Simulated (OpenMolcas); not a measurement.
**Re³⁺ among point charges: CASSCF and CASPT2 levels and susceptibility**

How does a field of 6 point charges split the states of Re³⁺, and what χT follows?

Method: state-averaged CASSCF and CASPT2, spin-orbit coupling by RASSI with atomic mean-field integrals. Code: OpenMolcas 26.06.

## (1) The system

| Property | Result |
| --- | --- |
| Species | Re³⁺ (rhenium, Z = 75, 72 electrons) |
| Basis | ANO-RCC-VDZP [7s6p4d2f1g], 68 functions |
| Scalar Hamiltonian | DKH2, point nucleus |
| Inactive shells | 1s 2s 2p 3s 3p 3d 4s 4p 4d 4f 5s 5p |
| Active space | 4 electrons in 5 orbitals (5d) |
| Some configurations of this space | 5d⁴ |
| Orbitals | optimised for each spin and parity, averaged over all roots |

The outer shells:

5d4
```
5d [↑ ][↑ ][↑ ][↑ ][  ]
```

The ion sits among 6 point charges of -1.7 e arranged as an octahedron (Oh), 1.82 Å from the ion.

Each step is its own input file, run in one work folder so that later steps find the files of earlier ones. Labels, J, g values, rates, χT and fits are worked out afterwards by a script from the matrices that RASSI stores. The input lists half of the charges; inversion (Group=XYZ) makes the rest.

## (2) One- and two-electron integrals

a.inp reads:

```
&GATEWAY
Coord
1

Re 0.0 0.0 0.0
Basis=ANO-RCC-VDZP
Group=XYZ
NoMove
AngMom=0.0 0.0 0.0
AMFI
XField
3 Angstrom 0
1.820000 0.000000 0.000000 -1.700000
0.000000 1.820000 0.000000 -1.700000
0.000000 0.000000 1.820000 -1.700000
&SEWARD
```

Standard output:

```text
Basis set label: RE.ANO-RCC...7S6P4D2F1G.

      Electronic valence basis set:
      ------------------
      Associated Effective Charge  75.000000 au
      Associated Actual Charge     75.000000 au
      Nuclear Model: Point charge

      Shell  nPrim  nBasis  Cartesian Spherical Contaminant
         s      24       7        X
         p      21       6        X
         d      15       4                 X
         f      11       2                 X
         g       4       1                 X
                  Relativistic Douglas-Kroll-Hess integrals:
                    - DKH order of Hamiltonian: 2
                    - DKH order of Properties : 0
                  Atomic mean-field integrals
```

## (3) CASSCF: quintets of even parity, 5 roots

a.inp reads:

```
&RASSCF
FileOrb=start.orb
Symmetry=1
Spin=5
nActEl=4 0 0
Inactive=15 19
Ras2=5 0
CIRoot=5 5 1
SDav=5
CIMx=300
Iter=120 100
PrWF=0.3
OrbListing=Nothing
MaxOrb=0
>>> COPY $Project.JobIph JOB001
```

start.orb holds the contracted functions of the basis, ordered by shell, or the orbitals of the step before.

Standard output (excerpt; [...] marks lines left out):

```text
[...]
      Number of active orbitals                  5
[...]
      Spin quantum number                      2.0
[...]
      Active orbitals                            5   0
[...]
      Number of CSFs                             5
      Number of root(s) required                 5
[...]
      Convergence after 10 iterations
[...]
      Natural orbitals and occupation numbers for root  1
      sym 1:   1.000000   1.000000  -0.000000   1.000000   1.000000
      Natural orbitals and occupation numbers for root  2
      sym 1:   1.000000   1.000000   1.000000   1.000000  -0.000000
      Natural orbitals and occupation numbers for root  3
      sym 1:   0.000000   1.000000   1.000000   1.000000   1.000000
::    RASSCF root number  1 Total energy: -16683.79326781
::    RASSCF root number  2 Total energy: -16683.79326781
::    RASSCF root number  3 Total energy: -16683.69600538
::    RASSCF root number  4 Total energy: -16683.69600538
::    RASSCF root number  5 Total energy: -16683.69600538
```

## (4) CASSCF: triplets of even parity, 45 roots

a.inp reads:

```
&RASSCF
FileOrb=start.orb
Symmetry=1
Spin=3
nActEl=4 0 0
Inactive=15 19
Ras2=5 0
CIRoot=45 45 1
SDav=45
CIMx=300
Iter=120 100
PrWF=0.3
OrbListing=Nothing
MaxOrb=0
>>> COPY $Project.JobIph JOB002
```

Standard output (excerpt; [...] marks lines left out):

```text
[...]
      Number of active orbitals                  5
[...]
      Spin quantum number                      1.0
[...]
      Active orbitals                            5   0
[...]
      Number of CSFs                            45
      Number of root(s) required                45
[...]
      Convergence after  8 iterations
[...]
      Natural orbitals and occupation numbers for root  1
      sym 1:   0.999405   1.968359   0.021575   1.000588   0.010073
      Natural orbitals and occupation numbers for root  2
      sym 1:   0.999445   1.000549   0.010216   1.967822   0.021968
      Natural orbitals and occupation numbers for root  3
      sym 1:   1.967940   0.999445   0.021883   1.000549   0.010183
::    RASSCF root number  1 Total energy: -16683.80789935
::    RASSCF root number  2 Total energy: -16683.80789935
::    RASSCF root number  3 Total energy: -16683.80789935
[...]
::    RASSCF root number 27 Total energy: -16683.61623180
::    RASSCF root number 28 Total energy: -16683.60730768
::    RASSCF root number 29 Total energy: -16683.60730768
::    RASSCF root number 30 Total energy: -16683.59379529
```

## (5) CASSCF: singlets of even parity, 50 roots

a.inp reads:

```
&RASSCF
FileOrb=start.orb
Symmetry=1
Spin=1
nActEl=4 0 0
Inactive=15 19
Ras2=5 0
CIRoot=50 50 1
SDav=50
CIMx=300
Iter=120 100
PrWF=0.3
OrbListing=Nothing
MaxOrb=0
>>> COPY $Project.JobIph JOB003
```

Standard output (excerpt; [...] marks lines left out):

```text
[...]
      Number of active orbitals                  5
[...]
      Spin quantum number                      0.0
[...]
      Active orbitals                            5   0
[...]
      Number of CSFs                            50
      Number of root(s) required                50
[...]
      Convergence after  8 iterations
[...]
      Natural orbitals and occupation numbers for root  1
      sym 1:   0.999463   1.931160   0.054628   0.999765   0.014984
      Natural orbitals and occupation numbers for root  2
      sym 1:   0.999476   0.999748   0.015007   1.931092   0.054677
      Natural orbitals and occupation numbers for root  3
      sym 1:   1.931208   1.002031   0.054590   0.997204   0.014966
::    RASSCF root number  1 Total energy: -16683.76972651
::    RASSCF root number  2 Total energy: -16683.76972651
::    RASSCF root number  3 Total energy: -16683.76972651
[...]
::    RASSCF root number 27 Total energy: -16683.58341732
::    RASSCF root number 28 Total energy: -16683.57839765
::    RASSCF root number 29 Total energy: -16683.54979094
::    RASSCF root number 30 Total energy: -16683.54979094
```

## (6) RASSI: spin-orbit coupling between the states

a.inp reads:

```
&RASSI
NrOfJobIphs=3 5 45 50
1 2 3 4 5
1 2 3 4 5 6 7 8 9 10 11 12 13 14 15 16 17 18 19 20 21 22 23 24 25 26 27
28 29 30 31 32 33 34 35 36 37 38 39 40 41 42 43 44 45
1 2 3 4 5 6 7 8 9 10 11 12 13 14 15 16 17 18 19 20 21 22 23 24 25 26 27
28 29 30 31 32 33 34 35 36 37 38 39 40 41 42 43 44 45 46 47 48 49 50
IphNames
JOB001
JOB002
JOB003
EJob
SpinOrbit
DIPRint=1.0
SOCoupling=1000.0
Subsets=2
Property=9
'ANGMOM' 1 'ANGMOM' 2 'ANGMOM' 3 'MLTPL  1' 1 'MLTPL  1' 2 'MLTPL  1' 3
'AMFI' 1 'AMFI' 2 'AMFI' 3
SOProperty=3
'ANGMOM' 1 'ANGMOM' 2 'ANGMOM' 3
```

Standard output (excerpt; [...] marks lines left out):

```text
SPIN-FREE ENERGIES:
  (Shifted by EMIN (a.u.) =     -16683.8078993492)
 SF State       Relative EMIN(au)   Rel lowest level(eV)    D:o, cm**(-1)      L_eff
     6             0.0000000000        0.0000000000              0.0000         3.8
     7             0.0000000000        0.0000000000              0.0000         3.8
     8             0.0000000000        0.0000000000              0.0000         3.8
     1             0.0146315394        0.3981444704           3211.2517         2.0
     2             0.0146315394        0.3981444704           3211.2517         2.0
    51             0.0381728393        1.0387358734           8377.9698         4.6
    52             0.0381728393        1.0387358734           8377.9698         4.6
    53             0.0381728393        1.0387358734           8377.9698         4.6
    54             0.0429535862        1.1688266245           9427.2225         4.7
    55             0.0429535862        1.1688266245           9427.2225         4.7
[...]
Eigenvalues of complex Hamiltonian:
   -----------------------------------
  (Shifted by EMIN (a.u.) =     -16683.8078993492)
 SO State       Relative EMIN(au)   Rel lowest level(eV)    D:o, cm**(-1)     J-value
     1            -0.0371517166        0.0000000000              0.0000         2.6
     2            -0.0223688054        0.4022635058           3244.4740         2.8
     3            -0.0223688054        0.4022635061           3244.4740         2.8
     4            -0.0223688054        0.4022635063           3244.4740         2.8
     5            -0.0103909398        0.7281978332           5873.3116         2.5
     6            -0.0103909398        0.7281978334           5873.3116         2.7
     7            -0.0083503977        0.7837238128           6321.1588         3.0
     8            -0.0083503977        0.7837238132           6321.1588         3.0
     9            -0.0083503977        0.7837238123           6321.1588         2.9
    10             0.0109589675        1.3091584069          10559.0747         2.4
    11             0.0134926198        1.3781025986          11115.1471         2.5
[...]
```

Time for these steps: 27 s (1 thread, shared host).

States without spin-orbit coupling:

| state | degeneracy | E (cm-1) | free-ion L (%) |
| --- | --- | --- | --- |
| 3T1 | 3 | 0 | H (39) |
| 5E | 2 | 3211 | D (100) |
| 1T2 | 3 | 8378 | G (51) |
| 1E | 2 | 9427 | I (55) |
| 1A1 | 1 | 17196 | G (44) |
| 3E | 2 | 18944 | H (85) |
| 3T1 | 3 | 19073 | H (46) |
| 3T2 | 3 | 19858 | F (55) |
| 3A1 | 1 | 21392 | G (100) |
| 3A2 | 1 | 22279 | F (100) |
| 5T2 | 3 | 24558 | D (100) |
| 3E | 2 | 24961 | D (56) |
| 1T2 | 3 | 26724 | I (60) |
| 1A2 | 1 | 26841 | I (90) |
| 1T1 | 3 | 28787 | G (43) |
| 1E | 2 | 30893 | D (45) |
| 3T1 | 3 | 32145 | G (32) |
| 3T2 | 3 | 33372 | D (40) |
| 1A1 | 1 | 39964 | G (80) |
| 3T1 | 3 | 41367 | H (52) |
| 3T2 | 3 | 42066 | H (59) |
| 1T1 | 3 | 42178 | G (52) |
| 1T2 | 3 | 43525 | F (60) |
| 3E | 2 | 44025 | G (44) |

With spin-orbit coupling:

```json
{"E (cm-1)": "0.0", "Degeneracy": "1", "Label": "A1", "2S+1": "3"}
{"E (cm-1)": "3244", "Degeneracy": "3", "Label": "T1", "2S+1": "3"}
{"E (cm-1)": "5873", "Degeneracy": "2", "Label": "E", "2S+1": "3"}
{"E (cm-1)": "6321", "Degeneracy": "3", "Label": "T2", "2S+1": "3"}
{"E (cm-1)": "10559", "Degeneracy": "1", "Label": "A2", "2S+1": "5"}
{"E (cm-1)": "11115", "Degeneracy": "3", "Label": "T2", "2S+1": "5"}
{"E (cm-1)": "11754", "Degeneracy": "2", "Label": "E", "2S+1": "5"}
{"E (cm-1)": "12229", "Degeneracy": "3", "Label": "T1", "2S+1": "5"}
{"E (cm-1)": "12270", "Degeneracy": "1", "Label": "A1", "2S+1": "5"}
{"E (cm-1)": "14907", "Degeneracy": "3", "Label": "T2", "2S+1": "1"}
{"E (cm-1)": "15821", "Degeneracy": "2", "Label": "E", "2S+1": "1"}
{"E (cm-1)": "21633", "Degeneracy": "1", "Label": "A1", "2S+1": "3"}
{"E (cm-1)": "23298", "Degeneracy": "3", "Label": "T1", "2S+1": "3"}
{"E (cm-1)": "24516", "Degeneracy": "3", "Label": "T1", "2S+1": "3"}
{"E (cm-1)": "25503", "Degeneracy": "2", "Label": "E", "2S+1": "3"}
{"E (cm-1)": "26314", "Degeneracy": "3", "Label": "T1", "2S+1": "3"}
{"E (cm-1)": "26334", "Degeneracy": "3", "Label": "T2", "2S+1": "3"}
{"E (cm-1)": "26457", "Degeneracy": "1", "Label": "A1", "2S+1": "1"}
{"E (cm-1)": "26474", "Degeneracy": "3", "Label": "T2", "2S+1": "3"}
{"E (cm-1)": "27778", "Degeneracy": "3", "Label": "T2", "2S+1": "3"}
{"E (cm-1)": "27948", "Degeneracy": "3", "Label": "T2", "2S+1": "3"}
{"E (cm-1)": "28143", "Degeneracy": "2", "Label": "E", "2S+1": "3"}
{"E (cm-1)": "28642", "Degeneracy": "3", "Label": "T1", "2S+1": "3"}
{"E (cm-1)": "29167", "Degeneracy": "1", "Label": "A2", "2S+1": "3"}
```

The table of states holds 24 of 43 computed; the rest, higher up, is left out.

Powder χT (cm³ K/mol): 0.00 at 2 K, 0.00 at 5 K, 0.01 at 10 K, 0.01 at 20 K, 0.04 at 50 K, 0.07 at 100 K, 0.11 at 150 K, 0.15 at 200 K, 0.18 at 250 K, 0.22 at 300 K.

A ligand-field fit to the states below 45000 cm-1 gives 10Dq = 21683 cm-1, B = 724 cm-1 and C = 2992 cm-1 (C/B = 4.13), with a deviation of 296 cm-1.

[end of part 1 of 2]

Cost: of two timed runs behind this, the shorter needed 12 s of wall time and the longer 27 s, on one thread (processor not recorded).
